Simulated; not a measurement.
# SiC62 defect cell: relaxing the atoms and single point

The task, for SiC62 defect cell: 3 runs in a chain (relaxing the atoms and single point).

Method: DFT LDA, scalar-relativistic, plane waves, PAW.

1 further run of the same task is left out (it didn't finish).

**1. Starting point**

It takes space group R-3m (No. 166, trigonal). The conventional cell has a = 10.097 Å, b = 10.097 Å, c = 12.367 Å, α = 90.00°, β = 90.00°, γ = 120.00°. Si (site symmetry -3m) is surrounded by 6 C at 1.95 Å. Around C (site symmetry m) lie 3 C at 1.55 Å. C (site symmetry 1) is surrounded by 4 C at 1.55 Å. Around C (site symmetry m) lie 4 C at 1.55 Å. Only part of the 10 independent sites is listed.

Coordinates:

```
CELL_PARAMETERS angstrom
7.14000 0.00000 0.00000
0.00000 7.14000 0.00000
0.00000 0.00000 7.14000
ATOMIC_POSITIONS crystal
Si 0.56250 0.56250 0.56250
C 0.50000 0.75000 0.75000
C 0.75000 0.50000 0.75000
C 0.75000 0.75000 0.50000
C 0.62500 0.37500 0.37500
C 0.37500 0.62500 0.37500
C 0.37500 0.37500 0.62500
C 0.50000 0.25000 0.75000
C 0.50000 0.75000 0.25000
C 0.25000 0.50000 0.75000
C 0.75000 0.50000 0.25000
C 0.25000 0.75000 0.50000
C 0.75000 0.25000 0.50000
C 0.62500 0.37500 0.87500
C 0.62500 0.87500 0.37500
C 0.37500 0.62500 0.87500
C 0.87500 0.62500 0.37500
C 0.37500 0.87500 0.62500
C 0.87500 0.37500 0.62500
C 0.00000 0.50000 0.50000
C 0.50000 0.00000 0.50000
C 0.50000 0.50000 0.00000
C 0.50000 0.25000 0.25000
C 0.25000 0.50000 0.25000
C 0.25000 0.25000 0.50000
C 0.12500 0.62500 0.62500
C 0.62500 0.12500 0.62500
C 0.62500 0.62500 0.12500
C 0.62500 0.87500 0.87500
C 0.87500 0.62500 0.87500
C 0.87500 0.87500 0.62500
C 0.00000 0.75000 0.75000
C 0.75000 0.00000 0.75000
C 0.75000 0.75000 0.00000
C 0.12500 0.37500 0.37500
C 0.37500 0.12500 0.37500
C 0.37500 0.37500 0.12500
C 0.00000 0.25000 0.75000
C 0.00000 0.75000 0.25000
C 0.25000 0.00000 0.75000
C 0.75000 0.00000 0.25000
C 0.25000 0.75000 0.00000
C 0.75000 0.25000 0.00000
C 0.12500 0.37500 0.87500
C 0.12500 0.87500 0.37500
C 0.37500 0.12500 0.87500
C 0.87500 0.12500 0.37500
C 0.37500 0.87500 0.12500
C 0.87500 0.37500 0.12500
C 0.00000 0.00000 0.50000
C 0.00000 0.50000 0.00000
C 0.50000 0.00000 0.00000
C 0.00000 0.25000 0.25000
C 0.25000 0.00000 0.25000
C 0.25000 0.25000 0.00000
C 0.12500 0.12500 0.62500
C 0.12500 0.62500 0.12500
C 0.62500 0.12500 0.12500
C 0.12500 0.87500 0.87500
C 0.87500 0.12500 0.87500
C 0.87500 0.87500 0.12500
C 0.00000 0.00000 0.00000
C 0.12500 0.12500 0.12500
```

**2. Ground state, relaxed**

Input file input.yaml:

```yaml
crystal:
  lattice:
    - [7.14, 0.0, 0.0]
    - [0.0, 7.14, 0.0]
    - [0.0, 0.0, 7.14]
  atoms:
    - { symbol: Si, position: [0.5625, 0.5625, 0.5625] }
    - { symbol: C, position: [0.5, 0.75, 0.75], spin: 0.333333 }
    - { symbol: C, position: [0.75, 0.5, 0.75], spin: 0.333333 }
    - { symbol: C, position: [0.75, 0.75, 0.5], spin: 0.333333 }
    - { symbol: C, position: [0.625, 0.375, 0.375], spin: 0.333333 }
    - { symbol: C, position: [0.375, 0.625, 0.375], spin: 0.333333 }
    - { symbol: C, position: [0.375, 0.375, 0.625], spin: 0.333335 }
    - { symbol: C, position: [0.5, 0.25, 0.75] }
    - { symbol: C, position: [0.5, 0.75, 0.25] }
    - { symbol: C, position: [0.25, 0.5, 0.75] }
    - { symbol: C, position: [0.75, 0.5, 0.25] }
    - { symbol: C, position: [0.25, 0.75, 0.5] }
    - { symbol: C, position: [0.75, 0.25, 0.5] }
    - { symbol: C, position: [0.625, 0.375, 0.875] }
    - { symbol: C, position: [0.625, 0.875, 0.375] }
    - { symbol: C, position: [0.375, 0.625, 0.875] }
    - { symbol: C, position: [0.875, 0.625, 0.375] }
    - { symbol: C, position: [0.375, 0.875, 0.625] }
    - { symbol: C, position: [0.875, 0.375, 0.625] }
    - { symbol: C, position: [0.0, 0.5, 0.5] }
    - { symbol: C, position: [0.5, 0.0, 0.5] }
    - { symbol: C, position: [0.5, 0.5, 0.0] }
    - { symbol: C, position: [0.5, 0.25, 0.25] }
    - { symbol: C, position: [0.25, 0.5, 0.25] }
    - { symbol: C, position: [0.25, 0.25, 0.5] }
    - { symbol: C, position: [0.125, 0.625, 0.625] }
    - { symbol: C, position: [0.625, 0.125, 0.625] }
    - { symbol: C, position: [0.625, 0.625, 0.125] }
    - { symbol: C, position: [0.625, 0.875, 0.875] }
    - { symbol: C, position: [0.875, 0.625, 0.875] }
    - { symbol: C, position: [0.875, 0.875, 0.625] }
    - { symbol: C, position: [0.0, 0.75, 0.75] }
    - { symbol: C, position: [0.75, 0.0, 0.75] }
    - { symbol: C, position: [0.75, 0.75, 0.0] }
    - { symbol: C, position: [0.125, 0.375, 0.375] }
    - { symbol: C, position: [0.375, 0.125, 0.375] }
    - { symbol: C, position: [0.375, 0.375, 0.125] }
    - { symbol: C, position: [0.0, 0.25, 0.75] }
    - { symbol: C, position: [0.0, 0.75, 0.25] }
    - { symbol: C, position: [0.25, 0.0, 0.75] }
    - { symbol: C, position: [0.75, 0.0, 0.25] }
    - { symbol: C, position: [0.25, 0.75, 0.0] }
    - { symbol: C, position: [0.75, 0.25, 0.0] }
    - { symbol: C, position: [0.125, 0.375, 0.875] }
    - { symbol: C, position: [0.125, 0.875, 0.375] }
    - { symbol: C, position: [0.375, 0.125, 0.875] }
    - { symbol: C, position: [0.875, 0.125, 0.375] }
    - { symbol: C, position: [0.375, 0.875, 0.125] }
    - { symbol: C, position: [0.875, 0.375, 0.125] }
    - { symbol: C, position: [0.0, 0.0, 0.5] }
    - { symbol: C, position: [0.0, 0.5, 0.0] }
    - { symbol: C, position: [0.5, 0.0, 0.0] }
    - { symbol: C, position: [0.0, 0.25, 0.25] }
    - { symbol: C, position: [0.25, 0.0, 0.25] }
    - { symbol: C, position: [0.25, 0.25, 0.0] }
    - { symbol: C, position: [0.125, 0.125, 0.625] }
    - { symbol: C, position: [0.125, 0.625, 0.125] }
    - { symbol: C, position: [0.625, 0.125, 0.125] }
    - { symbol: C, position: [0.125, 0.875, 0.875] }
    - { symbol: C, position: [0.875, 0.125, 0.875] }
    - { symbol: C, position: [0.875, 0.875, 0.125] }
    - { symbol: C, position: [0.0, 0.0, 0.0] }
    - { symbol: C, position: [0.125, 0.125, 0.125] }
magnetization:
  spin_polarized: true
scf:
  occupations:
    method: explicit
    values: { up: [[1, 1, 1, 1]], down: [[1, 1, 0, 0]] }
  n_extra_bands: 6
output:
  forces: true
  stress: false
  eigenvalues: true
kpoints:
  mp_grid: { grid: [1, 1, 1] }
hamiltonian:
  xc: lda
relax:
  f_tol: 0.02
  max_steps: 60
```

Started as:

```sh
$ dft run input.yaml --threads 4 --pin off --max-ram 8192MiB --backend cpu --events-out ev --progress --plain --runs-dir out
```

What it wrote (excerpt; [...] marks lines left out):

```text
Warning: RAYON_NUM_THREADS=4 ignored (pool sized by the plan → 4); use --threads N
scf.n_extra_bands = 6 over 127 filled bands (N_el = 252.0): the run solves 133 bands
[...]
Pseudopotentials: kind: paw
Pseudopotential: Si, paw, valence charge 4, recommended cutoff 420 eV (normal), Si.paw
Pseudopotential: C, paw, valence charge 4, recommended cutoff 420 eV (normal), C.paw
Functional definition: SPW92
[...]
Crystal: 63 atoms, lattice volume = 363.994 Å³
Basis set: ecut = 420 eV, 7123 PW (Γ)
Bands: 133, of which v1, the nominal top of the filled ones, is band 126 counted from 1 (125 counted from 0)
Symmetry: 2 space group operations
Space group: Cm (ITA 8), of the structure as read, at distance tolerance 7.1e-5 Å
k-points: 1
[...]
Starting moments: Σ|m| = 2 μB on 6 of 63 sites
[...]
SCF iter   1: F=—  HF=-15682.384959 eV  |F-HF|=—  |Δ(HF+E_count)|=         —  Δρ=7.21e-2 (↑7.21e-2 ↓6.96e-2)  dr2=5.51e1  dr2_m=1.07e-1  M=2.000 μB ∫|m|=2.055 μB  β_m=0.30  ethr=3.10e-3  ⟨swp⟩=6.0  Hψ=1220  notcnv=0
[...]
spin=Collinear: Resta preconditioning applied to the charge; magnetization (m = ρ↑ − ρ↓) channel mixes plain (no charge-response kernel on spin).
[...]
spin-set hold released at iteration 8 (site moments contracting): the magnetisation degrees of freedom join the quasi-Newton model from the next iteration; the mixer history was flushed
[...]
    - { symbol: C, position: [0.12329837742288037, 0.877639069422112, 0.37366203421982264] }
    - { symbol: C, position: [0.373662033662433, 0.12329837651083705, 0.8776390671131934] }
    - { symbol: C, position: [0.877639069422112, 0.12329837742288037, 0.37366203421982264] }
    - { symbol: C, position: [0.37366203134339226, 0.8776390689159783, 0.12329837771799862] }
    - { symbol: C, position: [0.8776390689159783, 0.37366203134339226, 0.12329837771799862] }
    - { symbol: C, position: [0.00025162706361271767, 0.00025162706361271767, 0.499211283324609] }
    - { symbol: C, position: [0.000251629970041381, 0.49921128412495447, 0.00025163375362961875] }
    - { symbol: C, position: [0.49921128412495447, 0.000251629970041381, 0.00025163375362961875] }
    - { symbol: C, position: [0.002904138819879048, 0.25093936340958406, 0.25093936008345397] }
    - { symbol: C, position: [0.25093936340958406, 0.002904138819879048, 0.25093936008345397] }
    - { symbol: C, position: [0.2509393604520904, 0.2509393604520904, 0.002904140281310146] }
    - { symbol: C, position: [0.12474836103727455, 0.12474836103727455, 0.6257887177361253] }
    - { symbol: C, position: [0.12474836212759394, 0.6257887193035344, 0.12474836329061761] }
    - { symbol: C, position: [0.6257887193035344, 0.12474836212759394, 0.12474836329061761] }
    - { symbol: C, position: [0.12209585020873476, 0.8740606330276864, 0.8740606335464813] }
    - { symbol: C, position: [0.8740606330276864, 0.12209585020873476, 0.8740606335464813] }
    - { symbol: C, position: [0.8740606351406931, 0.8740606351406931, 0.12209585405252313] }
    - { symbol: C, position: [-0.000584467718432506, -0.000584467718432506, -0.000584464676628381] }
    - { symbol: C, position: [0.1255844550966437, 0.1255844550966437, 0.12558445458485198] }
```

It took 14 s on 4 threads of Arm Neoverse V1, shared host; peak memory 0.57 GiB.

The steps of the relaxation:

| step | E - E(step 1) (eV/cell) | largest force component (eV/Å) |
| --- | --- | --- |
| 1 | 0.0000 | 2.8691 |
| 2 | -1.0971 | 0.5901 |
| 3 | -1.1948 | 0.2026 |
| 4 | -1.2160 | 0.0277 |
| 5 | -1.2161 | 0.0034 |

Step 1 is the start.

[end of part 1 of 2]
